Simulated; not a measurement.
# PbO2: how the settings move a single-point run

Aim: see which settings change the result for PbO2, by how much, and at what cost. The cell is built on a prototype (fluorite) and needn't be the phase found in nature.

Computed with an electronic-structure code (reference: DFT, HSE06, plane waves, PAW, unless a step's input says otherwise).

2 further runs of the same task are left out: 2 that didn't finish.

## 1. The system as given

The structure is cubic, space group Fm-3m (No. 225). The conventional cell has a = 5.316 Å, b = 5.316 Å, c = 5.316 Å, α = 90.00°, β = 90.00°, γ = 90.00°. Pb (site symmetry m-3m) is surrounded by 8 O at 2.30 Å. O (site symmetry -43m) is surrounded by 4 Pb at 2.30 Å.

As a file:

```cif
data_structure
_symmetry_space_group_name_H-M 'P 1'
_symmetry_Int_Tables_number 1
_cell_length_a 3.7592
_cell_length_b 3.7592
_cell_length_c 3.7592
_cell_angle_alpha 60.000
_cell_angle_beta 60.000
_cell_angle_gamma 60.000
_cell_volume 37.56
loop_
_atom_site_label
_atom_site_type_symbol
_atom_site_fract_x
_atom_site_fract_y
_atom_site_fract_z
_atom_site_occupancy
Pb1 Pb 0.00000 0.00000 0.00000 1
O1 O 0.25000 0.25000 0.25000 1
O2 O 0.75000 0.75000 0.75000 1
```

## 2. Baseline

input.yaml reads:

```yaml
crystal:
  lattice:
    - [0.0, 2.6581699692, 2.6581699692]
    - [2.6581699692, 0.0, 2.6581699692]
    - [2.6581699692, 2.6581699692, 0.0]
  atoms:
    - { symbol: Pb, position: [0.0, 0.0, 0.0] }
    - { symbol: O, position: [0.25, 0.25, 0.25] }
    - { symbol: O, position: [0.75, 0.75, 0.75] }
kpoints:
  mp_grid: { grid: [4, 4, 4] }
hamiltonian:
  xc: hse06
scf:
  occupations: { method: fermi_dirac, width: 0.02 }
  n_extra_bands: 4
output:
  forces: true
  stress: true
  eigenvalues: true
```

The run is started by

```sh
dft run input.yaml --threads 4 --pin off --max-ram 3686MiB --backend cpu --events-out ev --progress --plain --runs-dir out
```

The program printed, shortened:

```text
Warning: output.stress: scf.convergence.dr2_threshold = 1e-7 eV (the SCF's general default) is looser than the 3e-10 eV advised for a printed stress (1e-10 eV for each atom of the cell: 3). What an SCF threshold leaves in a stress goes as its square root, and in the free energy as the [...]
Warning: output.stress: scf.exx.energy_threshold = 1e-6 eV is looser than the 3e-8 eV advised for a stress under a hybrid functional (1e-8 eV for each atom of the cell: 3). Every SCF of the exchange loop can meet its threshold on dr2 while the loop round them stops early: no threshold on [...]
Warning: RAYON_NUM_THREADS=4 ignored (pool sized by the plan → 4); use --threads N
scf.n_extra_bands = 4 over 13 filled bands (N_el = 26.0): the run solves 17 bands
[...]
Pseudopotentials: kind: paw
Pseudopotential: Pb, paw, valence charge 14, recommended cutoff 420 eV (normal), Pb.paw
Pseudopotential: O, paw, valence charge 6, recommended cutoff 420 eV (normal), O.paw
Functional definition: HSE06
[...]
Crystal: 3 atoms, lattice volume = 37.565 Å³
Basis set: ecut = 420 eV, 725 PW (Γ), exchange–correlation on 54×54×54 points (8 copies of the dense FFT grid, shifted against one another)
Bands: 17, of which v1, the nominal top of the filled ones, is band 13 counted from 1 (12 counted from 0)
Symmetry: 48 space group operations
Space group: Fm-3m (ITA 225), of the structure as read, at distance tolerance 3.3e-5 Å
k-points: 8 of 64
[...]
SCF iter   1: F=—  HF=-13038.373952 eV  |F-HF|=—  |Δ(HF+E_count)|=         —  Δρ=2.58e-3  dr2=2.53e-3  ethr=1.77e-3  ⟨swp⟩=6.8  Hψ=596  notcnv=0
[...]
Frozen-core exchange: fock
[...]
SCF 2 stopped early in 4 iterations: F = -13041.115635 eV  dr2 = 7.69e-6
hybrid outer 1: dexx = +1.808e-2 eV, tail = 4.21e-5 eV
[...]
Frozen-core exchange: fock
[...]
SCF iter   4: F=-13041.115550 eV  HF=-13041.115550 eV  |F-HF|=4.82e-10  |Δ(HF+E_count)|=   2.76e-8  Δρ=1.02e-6  dr2=4.89e-10  ethr=2.50e-10  ⟨swp⟩=3.4  Hψ=302  notcnv=0
[...]
hybrid outer 2: dexx = +5.167e-7 eV, tail = 6.69e-9 eV, Δε = 3.83e-3 eV (about 6.04e-5 eV left of the loop's levels)
hybrid SCF converged: 2 outer / 8 inner (+7 warm-up), last move |dexx| = 5.17e-7 eV, tail = 6.69e-9 eV
Stability not checked: this state was not tested for a lower state beside it, because the functional holds exact exchange (a hybrid, or Hartree-Fock), whose exchange loop this test does not read (fock_operator; see scf.lower_state_search)
Free energy (F): -13041.115550 eV
Frozen-core exchange: fock
[...]
E sigma→0 (E₀):  -13041.114705 eV
Entropy (-TS):   -0.001690 eV (-0.563 meV/atom)
Fermi energy:    9.532670 eV
[...]
--- Forces (eV/Å), atoms counted from 1 ---
  atom   1  Pb    -0.00000000     0.00000000     0.00000000
  atom   2  O      0.00000000    -0.00000000     0.00000000
  atom   3  O      0.00000000     0.00000000     0.00000000
[...]
--- Stress (GPa, compression-positive) ---
       -4.069113       0.000000      -0.000000
        0.000000      -4.069113      -0.000000
        0.000000       0.000000      -4.069113
  P = ⅓ Tr σ = -4.0691 GPa (-40.691 kbar)
--- Band table (eV; the first three rows and the last of 8) ---
  k-point 0: bands = ["-11.1739", "-7.9558", "-7.6188", "-7.6188", "-7.6188", "-7.2590", "-7.2590", "7.2046", "7.2046", "7.2046", "8.0545", "8.0921", "8.0921", "8.0921", "18.1112", "18.1112", "18.1112"]
[...]
```

Wall time 8.2 s (4 threads of Arm Neoverse N1, shared host); peak memory 0.62 GiB.

## 3. Variant: exchange pbe, correlation pbe, coeff 0.4, omega 0.3

input.yaml: that of step 2 with these lines changed.

```diff
@@ -12,3 +12,3 @@
 hamiltonian:
-  xc: hse06
+  xc: { exchange: pbe, correlation: pbe, exx: { coeff: 0.4, omega: 0.3 } }
 scf:
```

The run is started by

```sh
dft run input.yaml --threads 4 --pin off --max-ram 3686MiB --backend cpu --events-out ev --progress --plain --runs-dir out
```

The program printed, shortened:

```text
Warning: output.stress: scf.convergence.dr2_threshold = 1e-7 eV (the SCF's general default) is looser than the 3e-10 eV advised for a printed stress (1e-10 eV for each atom of the cell: 3). What an SCF threshold leaves in a stress goes as its square root, and in the free energy as the [...]
Warning: output.stress: scf.exx.energy_threshold = 1e-6 eV is looser than the 3e-8 eV advised for a stress under a hybrid functional (1e-8 eV for each atom of the cell: 3). Every SCF of the exchange loop can meet its threshold on dr2 while the loop round them stops early: no threshold on [...]
Warning: RAYON_NUM_THREADS=4 ignored (pool sized by the plan → 4); use --threads N
scf.n_extra_bands = 4 over 13 filled bands (N_el = 26.0): the run solves 17 bands
[...]
Pseudopotentials: kind: paw
Pseudopotential: Pb, paw, valence charge 14, recommended cutoff 420 eV (normal), Pb.paw
Pseudopotential: O, paw, valence charge 6, recommended cutoff 420 eV (normal), O.paw
Functional definition: unnamed
[...]
Crystal: 3 atoms, lattice volume = 37.565 Å³
Basis set: ecut = 420 eV, 725 PW (Γ), exchange–correlation on 54×54×54 points (8 copies of the dense FFT grid, shifted against one another)
[...]
hybrid outer 2: dexx = +2.323e-6 eV, tail = 6.88e-8 eV, Δε = 7.17e-3 eV (about 1.97e-4 eV left of the loop's levels)
hybrid SCF converged: 2 outer / 9 inner (+7 warm-up), last move |dexx| = 2.32e-6 eV, tail = 6.88e-8 eV
Stability not checked: this state was not tested for a lower state beside it, because the functional holds exact exchange (a hybrid, or Hartree-Fock), whose exchange loop this test does not read (fock_operator; see scf.lower_state_search)
Free energy (F): -13042.804614 eV
Frozen-core exchange: fock
[...]
E sigma→0 (E₀):  -13042.803769 eV
Entropy (-TS):   -0.001690 eV (-0.563 meV/atom)
Fermi energy:    9.124233 eV
[...]
--- Forces (eV/Å), atoms counted from 1 ---
  atom   1  Pb    -0.00000000     0.00000000    -0.00000000
  atom   2  O     -0.00000000     0.00000000    -0.00000000
  atom   3  O      0.00000000    -0.00000000    -0.00000000
[...]
--- Stress (GPa, compression-positive) ---
       -9.798820      -0.000000      -0.000000
        0.000000      -9.798820      -0.000000
       -0.000000       0.000000      -9.798820
  P = ⅓ Tr σ = -9.7988 GPa (-97.988 kbar)
--- Band table (eV; the first three rows and the last of 8) ---
  k-point 0: bands = ["-12.5162", "-9.2553", "-8.7225", "-8.7225", "-8.7225", "-8.3273", "-8.3273", "6.6921", "6.6921", "6.6921", "7.6234", "7.6234", "7.6234", "8.1192", "18.2375", "18.2375", "18.2375"]
[...]
```

Wall time 9 s (4 threads of Arm Neoverse N1, shared host); peak memory 0.62 GiB.

Total energies don't compare across a change of functional; the pressure goes from -4.1 to -9.8 GPa. At this fixed cell a lower pressure means that this functional prefers a smaller volume than the reference.

## 4. Changed: exchange pbe, correlation pbe, coeff 0.1, omega 0.2078

input.yaml: that of step 2 with these lines changed.

```diff
@@ -12,3 +12,6 @@
 hamiltonian:
-  xc: hse06
+  xc:
+    exchange: pbe
+    correlation: pbe
+    exx: { coeff: 0.1, omega: 0.2078 }
 scf:
```

The run is started by

```sh
dft run input.yaml --threads 4 --pin off --max-ram 3686MiB --backend cpu --events-out ev --progress --plain --runs-dir out
```

The program printed, shortened:

```text
Warning: output.stress: scf.convergence.dr2_threshold = 1e-7 eV (the SCF's general default) is looser than the 3e-10 eV advised for a printed stress (1e-10 eV for each atom of the cell: 3). What an SCF threshold leaves in a stress goes as its square root, and in the free energy as the [...]
Warning: output.stress: scf.exx.energy_threshold = 1e-6 eV is looser than the 3e-8 eV advised for a stress under a hybrid functional (1e-8 eV for each atom of the cell: 3). Every SCF of the exchange loop can meet its threshold on dr2 while the loop round them stops early: no threshold on [...]
Warning: RAYON_NUM_THREADS=4 ignored (pool sized by the plan → 4); use --threads N
scf.n_extra_bands = 4 over 13 filled bands (N_el = 26.0): the run solves 17 bands
[...]
Pseudopotentials: kind: paw
Pseudopotential: Pb, paw, valence charge 14, recommended cutoff 420 eV (normal), Pb.paw
Pseudopotential: O, paw, valence charge 6, recommended cutoff 420 eV (normal), O.paw
Functional definition: unnamed
[...]
Crystal: 3 atoms, lattice volume = 37.565 Å³
Basis set: ecut = 420 eV, 725 PW (Γ), exchange–correlation on 54×54×54 points (8 copies of the dense FFT grid, shifted against one another)
[...]
hybrid outer 2: dexx = +2.076e-8 eV, tail = 1.04e-8 eV, Δε = 5.88e-4 eV (about 4.84e-5 eV left of the loop's levels)
hybrid SCF converged: 2 outer / 7 inner (+7 warm-up), last move |dexx| = 2.08e-8 eV, tail = 1.04e-8 eV
Stability not checked: this state was not tested for a lower state beside it, because the functional holds exact exchange (a hybrid, or Hartree-Fock), whose exchange loop this test does not read (fock_operator; see scf.lower_state_search)
Free energy (F): -13039.433970 eV
Frozen-core exchange: fock
[...]
E sigma→0 (E₀):  -13039.433125 eV
Entropy (-TS):   -0.001691 eV (-0.564 meV/atom)
Fermi energy:    10.137023 eV
[...]
--- Forces (eV/Å), atoms counted from 1 ---
  atom   1  Pb     0.00000000    -0.00000000    -0.00000000
  atom   2  O      0.00000000     0.00000000    -0.00000000
  atom   3  O      0.00000000    -0.00000000    -0.00000000
[...]
--- Stress (GPa, compression-positive) ---
        2.847599       0.000000      -0.000000
        0.000000       2.847599       0.000000
       -0.000000       0.000000       2.847599
  P = ⅓ Tr σ = 2.8476 GPa (28.476 kbar)
--- Band table (eV; the first three rows and the last of 8) ---
  k-point 0: bands = ["-9.5233", "-6.3642", "-6.2118", "-6.2118", "-6.2118", "-5.8940", "-5.8940", "7.9470", "7.9470", "7.9470", "8.0791", "8.7525", "8.7525", "8.7525", "17.8155", "17.8155", "17.8155"]
[...]
```

It took 7.7 s on 4 threads of Arm Neoverse N1, shared host; peak memory 0.61 GiB.

A change of functional puts the total energy on another scale; the pressure goes from -4.1 to 2.8 GPa. At this fixed cell a higher pressure means that this functional prefers a larger volume than the reference.

(Continued in part 2 of 2.)
